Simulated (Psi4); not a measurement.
# UPBE/cc-pVTZ (sweep point 5) run of CBrCl (SMILES Cl[C]Br)

Aim: the vertical triplet–singlet gap of CBrCl at UPBE/cc-pVTZ (sweep point 5), from 2 runs. The job is set up through a Python script.

The results are computed with Psi4 1.11.

4 further runs of the same task are left out: 4 set aside as unsound or not needed.

## (1) The structure to begin with

The species is CBrCl (3 atoms), meant as a triplet with charge 0. SMILES: `Cl[C]Br`. The coordinates come from a GFN2-xTB relaxation.

Bond lengths: Cl1–C2 1.645 Å, C2–Br3 1.822 Å. Angles: Cl1–C2–Br3 129.6°.

## (2) The energy at UPBE/cc-pVTZ (sweep point 5)

Input file cbrcl.py:

```python
import psi4

psi4.set_memory(1600000000)
psi4.set_num_threads(1)
psi4.set_output_file('cbrcl.out', False)

m = psi4.geometry("""
0 3
Cl     0.841840    -1.267140     0.326710
C     -0.349610    -0.272890    -0.220590
Br    -0.492230     1.540030    -0.106120
symmetry c1
""")

options = {'basis': 'cc-pVTZ', 'reference': 'uks', 'puream': True, 'scf_type': 'pk', 'dft_radial_points': 75, 'dft_spherical_points': 302, 'maxiter': 150}
psi4.set_options(options)

E, wfn = psi4.energy("pbe", molecule=m, return_wfn=True)
print(f'total energy {E:.8f} hartree = {E * 27.211386:.5f} eV')
```

The run is started by

```bash
python cbrcl.py
```

cbrcl.out:

```text
[...]
  Running in c1 symmetry.
[...]
  Nuclear repulsion =  194.127063731705590
[...]
  Multiplicity = 3
[...]
  Nalpha       = 30
  Nbeta        = 28
[...]
    Number of basis functions: 107
[...]
   @UKS iter   1: -3071.38952033629903   -9.14819e-01   1.18746e-02 ADIIS/DIIS
[...]
   @UKS iter  10: -3071.78579659802108   -1.31021e-07   5.35098e-07 DIIS
[...]
   @S^2 Observed:                2.005582588E+00
[...]
    Orbital Energies [Eh]
    ---------------------
    Alpha Occupied:
       1A   -481.057218     2A   -100.748167     3A    -61.861835
       4A    -55.776450     5A    -55.772708     6A    -55.772566
       7A    -10.004823     8A     -9.231305     9A     -8.453391
      10A     -7.056132    11A     -7.047048    12A     -7.046630
      13A     -6.329949    14A     -6.318385    15A     -6.317822
      16A     -2.532785    17A     -2.529684    18A     -2.529257
      19A     -2.520731    20A     -2.520730    21A     -0.850434
      22A     -0.766018    23A     -0.553352    24A     -0.432449
      25A     -0.377658    26A     -0.375369    27A     -0.302590
      28A     -0.295581    29A     -0.229755    30A     -0.169938
    Alpha Virtual:
[...]
  @UKS Final Energy: -3071.78579659802108
   => Energetics <=
    Nuclear Repulsion Energy =            194.1270637317055900
    One-Electron Energy =               -4653.7752085912779876
    Two-Electron Energy =                1512.1313023380187133
    DFT Exchange-Correlation Energy =    -124.2689540764675939
    Empirical Dispersion Energy =           0.0000000000000000
    VV10 Nonlocal Energy =                  0.0000000000000000
    Total Energy =                      -3071.7857965980210793
[...]
 Multipole Moments:
 ------------------------------------------------------------------------------------
     Multipole            Electronic (a.u.)      Nuclear  (a.u.)        Total (a.u.)
 ------------------------------------------------------------------------------------
 L = 1.  Multiply by 2.5417464519 to convert [e a0] to [Debye]
 Dipole X            :         -2.1933670            2.3767327            0.1833657
 Dipole Y            :          6.4662168           -6.3567514            0.1094654
 Dipole Z            :          0.0000000            0.0000000            0.0000000
 Magnitude           :                                                    0.2135548
[...]
```

The script printed:

```text
total energy -3071.78579660 hartree = -83587.54902 eV
```

Wall time 16 s (1 thread of AMD EPYC 9R45 (Zen 5), shared host); peak memory 1.4 GiB.

## (3) The singlet

Input file calc.py:

```python
import psi4

psi4.set_memory('1600 MB')
psi4.set_num_threads(1)
psi4.core.set_output_file('run.log', False)

m = psi4.geometry("""
0 1
Cl     0.841840    -1.267140     0.326710
C     -0.349610    -0.272890    -0.220590
Br    -0.492230     1.540030    -0.106120
units angstrom
symmetry c1
""")

options = {'basis': 'cc-pVTZ', 'puream': True, 'scf_type': 'pk', 'dft_radial_points': 75, 'dft_spherical_points': 302}
psi4.set_options(options)

e = psi4.energy("PBE")
print('E =', round(e, 9))
```

The run is started by

```bash
python calc.py
```

run.log:

```text
[...]
  Running in c1 symmetry.
[...]
  Nuclear repulsion =  194.127063731705590
[...]
  Multiplicity = 1
[...]
  Nalpha       = 29
  Nbeta        = 29
[...]
    Number of basis functions: 107
[...]
   @RKS iter   1: -3071.42314447089393   -9.48443e-01   1.18274e-02 DIIS/ADIIS
[...]
   @RKS iter  10: -3071.79447732165636   -2.06796e-08   1.64780e-07 DIIS
[...]
    Orbital Energies [Eh]
    ---------------------
    Doubly Occupied:
       1A   -481.058231     2A   -100.754353     3A    -61.863409
       4A    -55.777180     5A    -55.775296     6A    -55.773473
       7A    -10.002568     8A     -9.238508     9A     -8.454947
      10A     -7.061865    11A     -7.056673    12A     -7.051831
      13A     -6.329536    14A     -6.323352    15A     -6.317897
      16A     -2.533434    17A     -2.532240    18A     -2.528275
      19A     -2.523629    20A     -2.523096    21A     -0.853133
      22A     -0.765796    23A     -0.545895    24A     -0.427855
      25A     -0.376014    26A     -0.361395    27A     -0.308547
      28A     -0.293280    29A     -0.179160
[...]
  @RKS Final Energy: -3071.79447732165636
   => Energetics <=
    Nuclear Repulsion Energy =            194.1270637317055900
    One-Electron Energy =               -4653.5946799971634391
    Two-Electron Energy =                1511.9087663333873479
    DFT Exchange-Correlation Energy =    -124.2356273895860426
    Empirical Dispersion Energy =           0.0000000000000000
    VV10 Nonlocal Energy =                  0.0000000000000000
    Total Energy =                      -3071.7944773216563590
[...]
 Multipole Moments:
 ------------------------------------------------------------------------------------
     Multipole            Electronic (a.u.)      Nuclear  (a.u.)        Total (a.u.)
 ------------------------------------------------------------------------------------
 L = 1.  Multiply by 2.5417464519 to convert [e a0] to [Debye]
 Dipole X            :         -1.9180367            2.3767327            0.4586960
 Dipole Y            :          6.5559731           -6.3567514            0.1992217
 Dipole Z            :          0.0000000            0.0000000            0.0000000
 Magnitude           :                                                    0.5000913
[...]
```

Standard output:

```text
E = -3071.794477322
```

It took 16 s on 1 thread of AMD EPYC 9R45 (Zen 5), shared host; peak memory 1.4 GiB.

## (4) Summary of results

Level: UPBE/cc-pVTZ (sweep point 5).

```
                                        quantity           value
                           triplet: total energy  -3071.78580 Eh
                          triplet: dipole moment          0.54 D
     triplet: HOMO energy (highest over α and β)        -4.62 eV
      triplet: LUMO energy (lowest over α and β)        -4.13 eV
                                   triplet: ⟨S²⟩           2.006
                           singlet: total energy  -3071.79448 Eh
                          singlet: dipole moment          1.27 D
                            singlet: HOMO energy        -4.88 eV
                            singlet: LUMO energy        -4.02 eV
                          singlet: HOMO–LUMO gap         0.86 eV
vertical energy of the singlet above the triplet       -0.236 eV
```

At this shape the singlet lies 0.24 eV (22.8 kJ/mol) below the triplet.
